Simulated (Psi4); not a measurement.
**WF6 (tungsten hexafluoride) at BP86/def2-SVP (density fitting with def2-universal-jkfit, core potential, sweep point 3)**

Aim: the vertical ionisation energy of WF6 (tungsten hexafluoride) at BP86/def2-SVP (density fitting with def2-universal-jkfit, core potential, sweep point 3), from 2 runs. 

Program for the calculation: Psi4 1.11.

4 further runs of the same task are left out: 4 that didn't finish. Runs told in other sessions of the task aren't counted.

## 1. The molecule

WF6: 7 atoms, total charge 0, spin state singlet. SMILES: `[F][W]([F])([F])([F])([F])[F]`. Geometry: relaxed at PBE0-D4/def2-TZVP.

Bond lengths: F1–W2 1.834 Å, W2–F3 1.834 Å, W2–F4 1.834 Å, W2–F5 1.834 Å, W2–F6 1.834 Å, W2–F7 1.834 Å. Some angles: F1–W2–F3 90.1°, F1–W2–F4 90.0°, F1–W2–F5 90.0°, F1–W2–F6 89.9°, F1–W2–F7 179.9°, F3–W2–F4 89.9°, F3–W2–F5 179.9°, F3–W2–F6 90.0°, F3–W2–F7 90.0°, F4–W2–F5 90.0°.

## 2. A single-point energy at BP86/def2-SVP (density fitting with def2-universal-jkfit, core potential, sweep point 3)

The input, job.in:

```
memory 1.6 GB

molecule m {
  F     -1.98905013    -0.23022533    -2.82772948
  W      0.00005669     0.00000000    -0.00001890
  F     -2.72147018    -0.80706423     1.98682025
  F      0.78663629    -3.36265426    -0.28200383
  F      2.72523074     0.80568473    -1.98236050
  F     -0.79427079     3.36091571     0.28049205
  F      1.99288627     0.23330559     2.82480041
  units bohr
  symmetry c1
}

set basis def2-SVP
set puream true
set scf_type df
set dft_radial_points 99
set dft_spherical_points 590
set df_basis_scf def2-universal-jkfit

energy('bp86')
```

Launch:

```console
$ psi4 -i job.in -o job.out -n 1
```

job.out:

```text
[...]
    !!!  WARNING: ECP capability is in beta. Please check occupations closely.  !!!
[...]
  Running in c1 symmetry.
[...]
  Nuclear repulsion =  451.617854212343047
[...]
  Multiplicity = 1
[...]
  Nalpha       = 34
  Nbeta        = 34
[...]
    Number of basis functions: 116
[...]
   @DF-RKS iter   1:  -665.42600298287653   -2.33569e-01   1.12231e-02 ADIIS/DIIS
[...]
   @DF-RKS iter  11:  -666.09371122984885   -1.25342e-08   2.09769e-07 DIIS
[...]
    Orbital Energies [Eh]
    ---------------------
    Doubly Occupied:
       1A    -24.342824     2A    -24.342640     3A    -24.342639
       4A    -24.342458     5A    -24.342457     6A    -24.342456
       7A     -3.056517     8A     -1.745880     9A     -1.745879
      10A     -1.745879    11A     -1.123347    12A     -1.116832
      13A     -1.116830    14A     -1.079514    15A     -1.079513
      16A     -1.079512    17A     -0.528150    18A     -0.528148
      19A     -0.506740    20A     -0.506738    21A     -0.506737
      22A     -0.491218    23A     -0.432744    24A     -0.432742
      25A     -0.432742    26A     -0.416087    27A     -0.416087
      28A     -0.416086    29A     -0.414683    30A     -0.414681
      31A     -0.414680    32A     -0.391486    33A     -0.391485
      34A     -0.391484
[...]
  @DF-RKS Final Energy:  -666.09371122984885
   => Energetics <=
    Nuclear Repulsion Energy =            451.6178542123430475
    One-Electron Energy =               -1847.2050512906498625
    Two-Electron Energy =                 799.9303914393354944
    DFT Exchange-Correlation Energy =     -70.4369055908774300
    Empirical Dispersion Energy =           0.0000000000000000
    VV10 Nonlocal Energy =                  0.0000000000000000
    Total Energy =                       -666.0937112298488501
[...]
 Multipole Moments:
 ------------------------------------------------------------------------------------
     Multipole            Electronic (a.u.)      Nuclear  (a.u.)        Total (a.u.)
 ------------------------------------------------------------------------------------
 L = 1.  Multiply by 2.5417464519 to convert [e a0] to [Debye]
 Dipole X            :          0.0019061           -0.0017627            0.0001435
 Dipole Y            :          0.0002310           -0.0001763            0.0000547
 Dipole Z            :         -0.0006637            0.0006170           -0.0000466
 Magnitude           :                                                    0.0001605
[...]
```

Wall time 14 s (1 thread of Intel Xeon at 2.60GHz (Ice Lake), shared host); peak memory 1.2 GiB.

## 3. The doublet cation at the same level

The input, job.dat:

```
memory 1.6 GB

molecule geom {
  1 2
  F     -1.98905013    -0.23022533    -2.82772948
  W      0.00005669     0.00000000    -0.00001890
  F     -2.72147018    -0.80706423     1.98682025
  F      0.78663629    -3.36265426    -0.28200383
  F      2.72523074     0.80568473    -1.98236050
  F     -0.79427079     3.36091571     0.28049205
  F      1.99288627     0.23330559     2.82480041
  units bohr
  symmetry c1
}

set {
  basis def2-SVP
  reference uks
  puream true
  scf_type df
  dft_radial_points 99
  dft_spherical_points 590
  df_basis_scf def2-universal-jkfit
  maxiter 100
}

e_tot, wfn = energy("bp86", return_wfn=True)
```

Launch:

```console
$ psi4 -i job.dat -o job.out -n 1
```

job.out:

```text
[...]
    !!!  WARNING: ECP capability is in beta. Please check occupations closely.  !!!
[...]
  Running in c1 symmetry.
[...]
  Nuclear repulsion =  451.617854212343047
[...]
  Multiplicity = 2
[...]
  Nalpha       = 34
  Nbeta        = 33
[...]
    Number of basis functions: 116
[...]
   @DF-UKS iter   1:  -664.98951374920557    2.02920e-01   9.94809e-03 ADIIS/DIIS
[...]
   @DF-UKS iter  35:  -665.57843607193843   -3.23380e-08   3.94362e-07 DIIS
[...]
   @S^2 Observed:                7.539009985E-01
[...]
    Orbital Energies [Eh]
    ---------------------
    Alpha Occupied:
       1A    -24.615089     2A    -24.614900     3A    -24.614900
       4A    -24.614717     5A    -24.614715     6A    -24.614714
       7A     -3.309666     8A     -1.999809     9A     -1.999808
      10A     -1.999416    11A     -1.386827    12A     -1.381175
      13A     -1.381174    14A     -1.343000    15A     -1.342999
      16A     -1.342979    17A     -0.780981    18A     -0.780980
      19A     -0.767134    20A     -0.767133    21A     -0.758690
      22A     -0.742926    23A     -0.696922    24A     -0.696921
      25A     -0.686010    26A     -0.685274    27A     -0.674276
      28A     -0.674276    29A     -0.670143    30A     -0.669895
      31A     -0.669894    32A     -0.663332    33A     -0.650958
      34A     -0.650957
[...]
  @DF-UKS Final Energy:  -665.57843607193843
   => Energetics <=
    Nuclear Repulsion Energy =            451.6178542123430475
    One-Electron Energy =               -1829.6415700327638660
    Two-Electron Energy =                 782.3918996281022373
    DFT Exchange-Correlation Energy =     -69.9466198796198029
    Empirical Dispersion Energy =           0.0000000000000000
    VV10 Nonlocal Energy =                  0.0000000000000000
    Total Energy =                       -665.5784360719384267
  UHF NO Occupations:
  HONO-2 :   32  A 1.9991932
  HONO-1 :   33  A 1.9991932
[...]
 Multipole Moments:
 ------------------------------------------------------------------------------------
     Multipole            Electronic (a.u.)      Nuclear  (a.u.)        Total (a.u.)
 ------------------------------------------------------------------------------------
 L = 1.  Multiply by 2.5417464519 to convert [e a0] to [Debye]
 Dipole X            :          0.0015591           -0.0017627           -0.0002036
 Dipole Y            :          0.0003811           -0.0001763            0.0002048
 Dipole Z            :         -0.0007058            0.0006170           -0.0000888
 Magnitude           :                                                    0.0003022
[...]
```

Wall time 51 s (1 thread of Intel Xeon at 2.60GHz (Ice Lake), shared host); peak memory 1.2 GiB.

## 4. Results

At BP86/def2-SVP (density fitting with def2-universal-jkfit, core potential, sweep point 3):

| quantity | value |
| --- | --- |
| singlet WF6: total energy | -666.09371 Eh |
| singlet WF6: dipole moment | 0.00 D |
| singlet WF6: HOMO energy | -10.65 eV |
| singlet WF6: LUMO energy | -5.18 eV |
| singlet WF6: HOMO–LUMO gap | 5.47 eV |
| doublet cation: total energy | -665.57844 Eh |
| doublet cation: HOMO energy (highest over α and β) | -17.45 eV |
| doublet cation: LUMO energy (lowest over α and β) | -17.40 eV |
| doublet cation: ⟨S²⟩ | 0.754 |
| vertical ionisation energy (to the doublet cation) | 14.021 eV |

Removing an electron at fixed nuclei costs 14.02 eV (1353 kJ/mol). The negative HOMO energy of the first species, 10.65 eV, lies 3.37 eV below that difference.
